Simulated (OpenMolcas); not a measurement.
# HI (hydrogen iodide): levels of theory compared

Aim: a comparison of 6 runs (HF/def2-TZVPPD, B2PLYP/def2-TZVPPD, B3LYP/def2-TZVPPD, BHLYP/def2-TZVPPD, M06-L/def2-TZVPPD, r2SCAN/def2-TZVPPD) of HI (hydrogen iodide). 

The results are computed with OpenMolcas 26.06.

## 1. The molecule

HI has 2 atoms, charge 0, and is taken as a singlet. SMILES: `I`. The shape is that of a PBE0-D4/def2-TZVP optimisation.

Bond lengths: I1–H2 1.610 Å.

## 2. Energy and gradient at HF/def2-TZVPPD (core potential) (run 1)

File mol.input:

```
* HI Hartree-Fock
>>> EXPORT MOLCAS_PRINT=2
&gateway
baslib=$CurrDir
basisset
I.def2-TZVPPD....
I1 -0.683900 0.245800 -0.346200 angstrom
End of Basis
basisset
H.def2-TZVPPD....
H2 0.683900 -0.245800 0.346200 angstrom
End of Basis
&seward
&scf
thresholds=1e-10 1e-07 1e-07 1e-05
prorbitals=1 2
&alaska
```

The basis set def2-TZVPPD is read from a file made from the Basis Set Exchange's data (not shown).

The run is started by

```
$ export MOLCAS_MEM=1860
$ pymolcas mol.input > mol.log
```

Log:

```text
--- Start Module: gateway ---
[...]
--- Stop Module: gateway /rc=_RC_ALL_IS_WELL_ ---
[...]
      Basis functions           76
[...]
--- Start Module: scf ---
[...]
       Convergence after  11 Iterations
[...]
::    Total SCF energy                               -297.2428407218
[...]
      Total spin, S                                     0.0000000000
[...]
      Total electronic charge=   26.000000
      Total            charge=   -0.000000
[...]
      Dipole Moment (debye):
      Origin of the operator (angstrom)=   -0.6731    0.2419   -0.3407
                   X=  4.5543E-01               Y= -1.6369E-01               Z=  2.3055E-01           Total=  5.3606E-01
      Quadrupole Moment (debye*angstrom):
[...]
--- Stop Module: scf /rc=_RC_ALL_IS_WELL_ ---
[...]
--- Start Module: alaska ---
[...]
 *              Molecular gradients               *
 **************************************************
  Irreducible representation: a
 ------------------------------------------------------------------------------------------
                              X                       Y                       Z
 ------------------------------------------------------------------------------------------
  I1               -4.54595990445039E-03    1.63386013217304E-03   -2.30123017830364E-03
  H2                4.54595990445217E-03   -1.63386013217348E-03    2.30123017830364E-03
 ------------------------------------------------------------------------------------------
--- Stop Module: alaska /rc=_RC_ALL_IS_WELL_ ---
[...]
```

It took 5.1 s on 1 thread of Arm Neoverse V1, shared host; peak memory 0.43 GiB.

## 3. The energy at B2PLYP/def2-TZVPPD (core potential) (run 2)

File run.inp:

```
* HI Kohn-Sham DFT

&GATEWAY
  BasLib=$CurrDir
  Coord
  2
  angstrom
  I       -0.683900       0.245800      -0.346200
  H        0.683900      -0.245800       0.346200
  Basis=def2-TZVPPD
  Group=NoSym

&SEWARD
  GridInput
  Grid=UltraFine
  End of Grid

&SCF
  KSDFT=B2PLYP_SCF
  Thresholds=1e-10 1e-07 1e-07 1e-05
  PrOrbitals=1

&MBPT2
  Frozen=4
```

The basis set def2-TZVPPD is read from a file made from the Basis Set Exchange's data (not shown).

The run is started by

```
$ export MOLCAS_MEM=1860
$ pymolcas run.inp > run.log
```

Log:

```text
--- Start Module: gateway ---
[...]
--- Stop Module: gateway /rc=_RC_ALL_IS_WELL_ ---
[...]
      Basis functions           76
[...]
--- Start Module: scf ---
[...]
       Convergence after  11 Iterations
[...]
::    Total KS-DFT energy                            -297.9810692188
[...]
      Total spin, S                                     0.0000000000
[...]
      Total electronic charge=   26.000000
      Total            charge=   -0.000000
[...]
      Dipole Moment (debye):
      Origin of the operator (angstrom)=   -0.6731    0.2419   -0.3407
                   X=  3.9394E-01               Y= -1.4159E-01               Z=  1.9942E-01           Total=  4.6368E-01
      Quadrupole Moment (debye*angstrom):
[...]
--- Stop Module: scf /rc=_RC_ALL_IS_WELL_ ---
[...]
--- Start Module: mbpt2 ---
[...]
 ###    WARNING: MP2 implementation intended for RHF references only         ###
 ###############################################################################
MBPT2 WARNING: Reference function according to RunFile:KS-DFT
I'll assume you know what you're doing and continue
WARNING!
Default frozen orbitals as non valence orbitals is overwritten by user input.
Default values:   0
[...]
       Reference weight ( Cref**2 )         =        0.85780
::    Total MBPT2 energy                             -298.5659813288
[...]
      Total MBPT2 calculations                           0.15      0.17
--- Stop Module: mbpt2 /rc=_RC_ALL_IS_WELL_ ---
[...]
```

It took 8.4 s on 1 thread of Arm Neoverse V1, shared host; peak memory 0.43 GiB.

## 4. Energy and forces at B3LYP/def2-TZVPPD (core potential) (run 3)

File job.input:

```
>>> EXPORT MOLCAS_PRINT=2

&GATEWAY
  BasLib=$CurrDir
  Coord
  2
  angstrom
  I       -0.683900       0.245800      -0.346200
  H        0.683900      -0.245800       0.346200
  Basis=def2-TZVPPD
  Group=NoSym

&SEWARD
  GridInput
  Grid=UltraFine
  End of Grid

&SCF
  KSDFT=B3LYP
  Thresholds=1e-10 1e-07 1e-07 1e-05
  PrOrbitals=1 1

&ALASKA
```

The basis set def2-TZVPPD is read from a file made from the Basis Set Exchange's data (not shown).

The run is started by

```
$ export MOLCAS_MEM=1860
$ pymolcas job.input > job.log
```

Log:

```text
--- Start Module: gateway ---
[...]
--- Stop Module: gateway /rc=_RC_ALL_IS_WELL_ ---
[...]
      Basis functions           76
[...]
--- Start Module: scf ---
[...]
       Convergence after  11 Iterations
[...]
::    Total KS-DFT energy                            -298.4060904261
[...]
      Total spin, S                                     0.0000000000
[...]
      Total electronic charge=   26.000000
      Total            charge=   -0.000000
[...]
      Dipole Moment (debye):
      Origin of the operator (angstrom)=   -0.6731    0.2419   -0.3407
                   X=  3.4792E-01               Y= -1.2505E-01               Z=  1.7612E-01           Total=  4.0952E-01
      Quadrupole Moment (debye*angstrom):
[...]
--- Stop Module: scf /rc=_RC_ALL_IS_WELL_ ---
[...]
--- Start Module: alaska ---
[...]
 *              Molecular gradients               *
 **************************************************
  Irreducible representation: a
 ------------------------------------------------------------------------------------------
                              X                       Y                       Z
 ------------------------------------------------------------------------------------------
  I1                1.75879349092245E-03   -6.32126684480427E-04    8.90326519356499E-04
  H2               -1.75879349092423E-03    6.32126684479983E-04   -8.90326519356499E-04
 ------------------------------------------------------------------------------------------
--- Stop Module: alaska /rc=_RC_ALL_IS_WELL_ ---
[...]
```

Run time: 10 s. Hardware: 1 thread of Arm Neoverse V1, shared host; peak memory 0.43 GiB.

Runs 4 to 5 aren't shown in full; the table further down has their settings and results.

## 5. Energy and gradient at r2SCAN/def2-TZVPPD (core potential) (run 6)

File mol.inp:

```
&gateway
  baslib = $CurrDir
  coord
  2
  angstrom
  I       -0.683900       0.245800      -0.346200
  H        0.683900      -0.245800       0.346200
  basis = def2-TZVPPD
  group = NoSym

&seward
  gridinput
  Grid=UltraFine
  End of Grid

&scf
  ksdft = 2
  1.0 MGGA_X_R2SCAN
  1.0 MGGA_C_R2SCAN
  thresholds = 1e-10 1e-07 1e-07 1e-05
  prorbitals = 1 2

&alaska
```

The basis set def2-TZVPPD is read from a file made from the Basis Set Exchange's data (not shown).

The run is started by

```
$ export MOLCAS_MEM=1860
$ pymolcas mol.inp > mol.log
```

Log:

```text
--- Start Module: gateway ---
[...]
--- Stop Module: gateway /rc=_RC_ALL_IS_WELL_ ---
[...]
      Basis functions           76
[...]
--- Start Module: scf ---
[...]
       Convergence after  12 Iterations
[...]
::    Total KS-DFT energy                            -298.4210820977
[...]
      Total spin, S                                     0.0000000000
[...]
      Total electronic charge=   26.000000
      Total            charge=   -0.000000
[...]
      Dipole Moment (debye):
      Origin of the operator (angstrom)=   -0.6731    0.2419   -0.3407
                   X=  3.9507E-01               Y= -1.4199E-01               Z=  1.9999E-01           Total=  4.6502E-01
      Quadrupole Moment (debye*angstrom):
[...]
--- Stop Module: scf /rc=_RC_ALL_IS_WELL_ ---
[...]
--- Start Module: alaska ---
[...]
 *              Molecular gradients               *
 **************************************************
  Irreducible representation: a
 ------------------------------------------------------------------------------------------
                              X                       Y                       Z
 ------------------------------------------------------------------------------------------
  I1                5.04452416308254E-04   -1.81304874610877E-04    2.55361056773928E-04
  H2               -5.04452416309142E-04    1.81304874613097E-04   -2.55361056775261E-04
 ------------------------------------------------------------------------------------------
--- Stop Module: alaska /rc=_RC_ALL_IS_WELL_ ---
[...]
```

Wall time 13 s (1 thread of Arm Neoverse V1, shared host); peak memory 0.43 GiB.

## 6. Overview of the runs

```csv
run,level,task,frozen core orbitals,energy (Eh),dipole moment (D),HOMO energy (eV),LUMO energy (eV),wall time
1,HF/def2-TZVPPD (core potential),gradient,–,-297.242841,0.54,-10.54,1.41,5.1 s
2,B2PLYP/def2-TZVPPD (core potential),energy,4,-298.138995,0.46,-8.88,0.08,8.4 s
3,B3LYP/def2-TZVPPD (core potential),gradient,–,-298.406090,0.41,-7.71,-1.23,10 s
4,BHLYP/def2-TZVPPD (core potential),gradient,–,-298.258002,0.46,-8.94,-0.17,11 s
5,M06-L/def2-TZVPPD (core potential),gradient,–,-298.477661,0.36,-6.70,-1.18,14 s
6,r2SCAN/def2-TZVPPD (core potential),gradient,–,-298.421082,0.47,-7.08,-1.44,13 s
```

## 7. What came out

| quantity | value |
| --- | --- |
| run 6: total energy | -298.42108 Eh |
| run 6: dipole moment | 0.47 D |
| run 6: HOMO energy | -7.08 eV |
| run 6: LUMO energy | -1.44 eV |
| run 6: HOMO–LUMO gap | 5.65 eV |
| run 6: largest force on an atom | 0.031 eV/Å |

**Reading.** The dipole moment (its size) runs from 0.36 D (M06-L/def2-TZVPPD) to 0.54 D (HF/def2-TZVPPD). The HOMO–LUMO gap runs from 5.53 eV (M06-L/def2-TZVPPD) to 11.95 eV (HF/def2-TZVPPD). Exact exchange widens orbital gaps. For B2PLYP the log adds the whole second-order term; the table takes 0.27 of it, as the functional is defined. Totals of different functionals can't be ranked against each other. All runs together took 61 s, the longest 14 s.
